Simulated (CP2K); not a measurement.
# GFN2-xTB run of CH7GaSi (SMILES [CH3][GaH][SiH3])

Aim: the energy change on altering one bond length of CH7GaSi at GFN2-xTB, from 2 runs. 

The calculation is run with CP2K 2026.2.

4 further runs of the same task are left out: 4 set aside as unsound or not needed.

## 1. The structure to begin with

The species is CH7GaSi (10 atoms), meant as a singlet with charge 0. As SMILES, `[CH3][GaH][SiH3]`. Geometry: relaxed at PBE0-D4/def2-TZVP.

Bond lengths: C1–Ga2 1.971 Å, Ga2–Si3 2.419 Å, C1–H4 1.090 Å, C1–H5 1.094 Å, C1–H6 1.093 Å, Ga2–H7 1.578 Å, Si3–H8 1.492 Å, Si3–H9 1.489 Å, Si3–H10 1.492 Å. Some angles: C1–Ga2–Si3 120.8°, C1–Ga2–H7 118.1°, Si3–Ga2–H7 121.0°, Ga2–C1–H4 113.1°, Ga2–C1–H5 109.2°, Ga2–C1–H6 110.1°, Ga2–Si3–H8 110.2°, Ga2–Si3–H9 114.2°, Ga2–Si3–H10 110.2°, H4–C1–H5 108.5°.

## 2. A single-point energy at GFN2-xTB

File gas.inp:

```
&GLOBAL
 PROJECT gas
 RUN_TYPE ENERGY
 PRINT_LEVEL MEDIUM
&END GLOBAL
&FORCE_EVAL
 METHOD QUICKSTEP
 &DFT
  CHARGE 0
  MULTIPLICITY 1
  &QS
   METHOD XTB
   EPS_DEFAULT 1.0E-10
   &XTB
    GFN_TYPE TBLITE
    &TBLITE
     METHOD GFN2
    &END TBLITE
    CHECK_ATOMIC_CHARGES F
   &END XTB
  &END QS
  &POISSON
   PERIODIC NONE
   POISSON_SOLVER ANALYTIC
  &END POISSON
  &SCF
   SCF_GUESS ATOMIC
   EPS_SCF 1.0E-06
   MAX_SCF 150
   ADDED_MOS 4
   &DIAGONALIZATION
    ALGORITHM STANDARD
   &END DIAGONALIZATION
   &MIXING
    METHOD DIRECT_P_MIXING
    ALPHA 0.4
   &END MIXING
   &SMEAR ON
    METHOD FERMI_DIRAC
    ELECTRONIC_TEMPERATURE [K] 300
   &END SMEAR
  &END SCF
  &PRINT
   &MOMENTS
    PERIODIC F
    REFERENCE COM
    MAX_MOMENT 1
   &END MOMENTS
   &MO ON
    ENERGIES T
    OCCUPATION_NUMBERS T
    NDIGITS 6
    &EACH
     QS_SCF 0
    &END EACH
    ADD_LAST NUMERIC
   &END MO
   &HIRSHFELD OFF
   &END HIRSHFELD
  &END PRINT
 &END DFT
 &SUBSYS
  &CELL
   ABC [angstrom] 20 20.7 19.2
   PERIODIC NONE
  &END CELL
  &COORD
   UNIT bohr
   C     -2.1227294     2.6344672    -1.1701184
   Ga     1.0610812     1.2458964     0.1763114
   Si     1.4866475    -3.2225500     1.0406722
   H     -3.6364000     1.2407942    -1.2668724
   H     -1.7895706     3.3739170    -3.0726947
   H     -2.7480397     4.2263725    -0.0107714
   H      3.3251621     3.1267408     0.6538452
   H      1.0034446    -4.7171344    -1.3016434
   H      4.0156680    -3.9701256     2.0214400
   H     -0.4378495    -4.0347542     2.9353116
  &END COORD
  &TOPOLOGY
   &CENTER_COORDINATES
   &END CENTER_COORDINATES
  &END TOPOLOGY
 &END SUBSYS
&END FORCE_EVAL
```

Launch:

```
$ OMP_NUM_THREADS=1 cp2k.psmp -i gas.inp > gas.out 2>&1
```

Log:

```text
CP2K| version string:                                       CP2K version 2026.2
 CP2K| Input file name                                                   gas.inp

 GLOBAL| Basis set file name                                           BASIS_SET
 GLOBAL| Potential file name                                           POTENTIAL
 GLOBAL| Coordinate file name                                      __STD_INPUT__
 GLOBAL| Method name                                                        CP2K
 GLOBAL| Project name                                                        gas
 GLOBAL| Run type                                                         ENERGY
 GLOBAL| FFT library                                                       FFTW3
 GLOBAL| Diagonalization library                                       ScaLAPACK
 GLOBAL| Global print level                                               MEDIUM
 GLOBAL| Total number of message passing processes                             1
 GLOBAL| Number of threads for this process                                    1
 GLOBAL| CPU model name                                                  UNKNOWN

 CELL| Volume [angstrom^3]:                                          7948.800000
 CELL| Vector a [angstrom]:      20.000     0.000     0.000   |a| =    20.000000
 CELL| Vector b [angstrom]:       0.000    20.700     0.000   |b| =    20.700000
 CELL| Vector c [angstrom]:       0.000     0.000    19.200   |c| =    19.200000
 CELL| Angle (b,c), alpha [degree]:                                    90.000000
 CELL| Angle (a,c), beta  [degree]:                                    90.000000
 CELL| Angle (a,b), gamma [degree]:                                    90.000000
 CELL| Numerically orthorhombic:                                             YES
 CELL| Periodicity                                                          NONE

 GENERATE|  Preliminary Number of Bonds generated:                             0
 GENERATE|  Achieved consistency in connectivity generation.

                  #####   #####        #     #   #     #       #
                 #     # #     #      #    ##### #     #   # #####  ####
                 #     # #           #       #   ###   #       #   #    #
                 #     #  #####     #        #   #  #  #   #   #   ######
                 #   # #       #   #         #   #   # #   #   #   #
                 #    #  #     #  #          #   #  #  # # #   #    #   #
                  #### #  #####  #           #   ###   ##  #   #     ###

                                   GFN2-xTB
                                 Version 0.0

 xTB| Parameter file                                             xTB1_parameters
 xTB| Basis expansion STO-NG                                                   6
 xTB| Basis expansion STO-NG for Hydrogen                                      4
 xTB| Repulsive pair potential accuracy                               0.1000E-09
 xTB| Repulsive enhancement factor                                      0.000000
 xTB| Halogen interaction potential                                            T
 xTB| Halogen interaction potential cutoff radius                         20.000
 xTB| Nonbonded interactions                                                   F
 xTB| vdW potential type:                                              DFTD3(BJ)
 xTB| D3 Dispersion: Parameter                                         dftd3.dat
 xTB| Huckel constants ks kp kd                        1.850     2.250     2.000
 xTB| Huckel constants ksp k2sh                                  2.080     2.850
 xTB| Mataga-Nishimoto exponent                                            2.000
 xTB| Repulsion potential exponent                                         1.500
 xTB| Coordination number scaling kcn(s) kcn(p) kc     0.006    -0.003    -0.005
 xTB| Electronegativity scaling                                           -0.007
 xTB| Halogen potential scaling kxr kx2                          1.300     0.440
 xTB| SCC mixer:                                                       AUTO
 xTB| tblite accuracy:                                                 1.000E+00
 xTB| tblite SCC mixer damping:                                            0.400
 xTB| tblite SCC mixer iterations:                                           250
 xTB| tblite SCC mixer memory:                                               250
 xTB| tblite SCC mixer solver:                                         GVD
 xTB| tblite SCC mixer omega0:                                         1.000E-02
 xTB| tblite SCC mixer min weight:                                     1.000E+00
 xTB| tblite SCC mixer max weight:                                     1.000E+05
 xTB| tblite SCC mixer weight factor:                                  1.000E-02

 ATOMIC KIND INFORMATION

  1. Atomic kind: C                                     Number of atoms:       1

     Orbital Basis Set                                                 C _STO-4G

       Number of orbital shell sets:                                           2
       Number of orbital shells:                                               2
       Number of primitive Cartesian functions:                                8
       Number of Cartesian basis functions:                                    4
       Number of spherical basis functions:                                    4
       Norm type:                                                              3

     AE Potential information for                                         Carbon
       Gaussian exponent of the core charge distribution:               3.373250
       Electronic configuration (s p d ...):                       2   2   0   0

[... 102 lines left out ...]
 POISSON| Solver                                                        ANALYTIC
 POISSON| Periodicity                                                       NONE

 Extrapolation method: initial_guess

 Number of electrons:                                                         18
 Number of occupied orbitals:                                                  9
 Number of molecular orbitals:                                                29

 Number of orbital functions:                                                 29
 Number of independent orbital functions:                                     29

 SCF WAVEFUNCTION OPTIMIZATION

  Step     Update method      Time    Convergence         Total energy    Change
  ------------------------------------------------------------------------------
     1 TBLite/Diag 0.40E+00    0.0     0.95862986        -7.4657327717 -7.47E+00
     2 TBLite/Diag 0.40E+00    0.0     1.17880525        -8.1533882031 -6.88E-01
     3 TBLite/Diag 0.40E+00    0.0     0.33609417        -8.5726610789 -4.19E-01
     4 TBLite/Diag 0.40E+00    0.0     0.04274045        -8.5868395080 -1.42E-02
     5 TBLite/Diag 0.40E+00    0.0     0.04048344        -8.5923747626 -5.54E-03
     6 TBLite/Diag 0.40E+00    0.0     0.03409182        -8.5940099060 -1.64E-03
     7 TBLite/Diag 0.40E+00    0.0     0.00491305        -8.5940017130  8.19E-06
     8 TBLite/Diag 0.40E+00    0.0     0.00334721        -8.5940246342 -2.29E-05
     9 TBLite/Diag 0.40E+00    0.0     0.00054226        -8.5940243151  3.19E-07
    10 TBLite/Diag 0.40E+00    0.0     0.00047189        -8.5940247177 -4.03E-07
    11 TBLite/Diag 0.40E+00    0.0     0.00012309        -8.5940247263 -8.55E-09
    12 TBLite/Diag 0.40E+00    0.0     0.00003774        -8.5940247268 -5.45E-10
    13 TBLite/Diag 0.40E+00    0.0     0.00001057        -8.5940247271 -3.10E-10
    14 TBLite/Diag 0.40E+00    0.0     0.00000494        -8.5940247271  4.91E-12
    15 TBLite/Diag 0.40E+00    0.0     0.00000261        -8.5940247271 -1.20E-11
    16 TBLite/Diag 0.40E+00    0.0     0.00000008        -8.5940247271 -1.78E-15

  *** SCF run converged in    16 steps ***

  Core Hamiltonian energy:                                     -8.70125233129105
  Repulsive potential energy:                                   0.08575112796160
  Electrostatic energy:                                         0.02642081127697
  Self-consistent dispersion energy:                           -0.00495044498902
  Non-self consistent dispersion energy:                        0.00000610989724
  Correction for halogen bonding:                               0.00000000000000
  Electronic entropic energy:                                  -0.00000000000000
  Fermi energy:                                                -0.24982969801088

  Total energy:                                                -8.59402472714425
  Total energy (extrapolated to T->0):                         -8.59402472714425

 MULLIKEN POPULATION ANALYSIS

  # Atom   Element   Kind        Atomic population                    Net charge
       1     C          1                 4.172715                     -0.172715
       2     Ga         2                 3.023393                     -0.023393
       3     Si         3                 3.596006                      0.403994
[... 6 lines of this table left out ...]
      10     H          4                 1.087761                     -0.087761
 # Total charge                          18.000000                      0.000000

 TB_DIPOLE| Dipole type                                             non-periodic
 TB_DIPOLE| Ref. Point [Bohr]      19.47742409      20.03713627      18.44471616
 TB_DIPOLE| Moment [a.u.]          -0.33597215      -0.56533483      -0.02453883
 TB_DIPOLE| Moment [Debye]         -0.85395593      -1.43693768      -0.06237148
 TB_DIPOLE| Derivative [a.u.]       0.00000000       0.00000000       0.00000000

 MO| EIGENVALUES AND OCCUPATION NUMBERS
 MO|
 MO|  Index      Eigenvalue [a.u.]        Eigenvalue [eV]             Occupation
 MO|      1              -0.710433             -19.331871               2.000000
 MO|      2              -0.583417             -15.875576               2.000000
 MO|      3              -0.524175             -14.263519               2.000000
[... 25 lines of this table left out ...]
 MO|     29               1.650189              44.903935               0.000000
 MO| Sum:                                                              18.000000
 MO| E(Fermi):           -0.249830 a.u.         -6.798212 eV
 MO| Band gap:            0.144123 a.u.          3.921779 eV

 ENERGY| Total FORCE_EVAL ( QS ) energy [hartree]             -8.594024727144252

 MEMORY| Estimated peak process memory [MiB]                                 140

 -------------------------------------------------------------------------------
 ----                             MULTIGRID INFO                            ----
 -------------------------------------------------------------------------------
 total grid count     :          1122              cutoff [a.u.]            1.00

 -------------------------------------------------------------------------------
 -                                                                             -
 -                                T I M I N G                                  -
 -                                                                             -
 -------------------------------------------------------------------------------
 SUBROUTINE                       CALLS  ASD         SELF TIME        TOTAL TIME
                                MAXIMUM       AVERAGE  MAXIMUM  AVERAGE  MAXIMUM
 CP2K                                 1  1.0    0.002    0.002    0.031    0.031
 qs_energies                          1  2.0    0.000    0.000    0.025    0.025
 scf_env_do_scf                       1  3.0    0.000    0.000    0.022    0.022
 scf_env_do_scf_inner_loop           16  4.0    0.003    0.003    0.022    0.022
 qs_scf_new_mos                      16  5.0    0.000    0.000    0.014    0.014
 calculate_dm_sparse                 17  6.0    0.000    0.000    0.008    0.008
 cp_dbcsr_plus_fm_fm_t               17  7.0    0.000    0.000    0.008    0.008
 dbcsr_multiply_generic              17  8.0    0.000    0.000    0.006    0.006
 qs_ks_update_qs_env                 16  5.0    0.000    0.000    0.004    0.004
 rebuild_ks_matrix                   16  6.0    0.000    0.000    0.004    0.004
 build_tblite_ks_matrix              16  7.0    0.003    0.003    0.004    0.004
 copy_dbcsr_to_fm                    33  6.4    0.000    0.000    0.003    0.003
 qs_init_subsys                       1  2.0    0.001    0.001    0.003    0.003
 make_m2s                            34  9.0    0.000    0.000    0.003    0.003
 dbcsr_complete_redistribute         67  8.2    0.002    0.002    0.003    0.003
 -------------------------------------------------------------------------------

 -------------------------------------------------------------------------------
```

It took 0.22 s on 1 thread of Arm Neoverse V2, shared host.

[end of part 1 of 2]
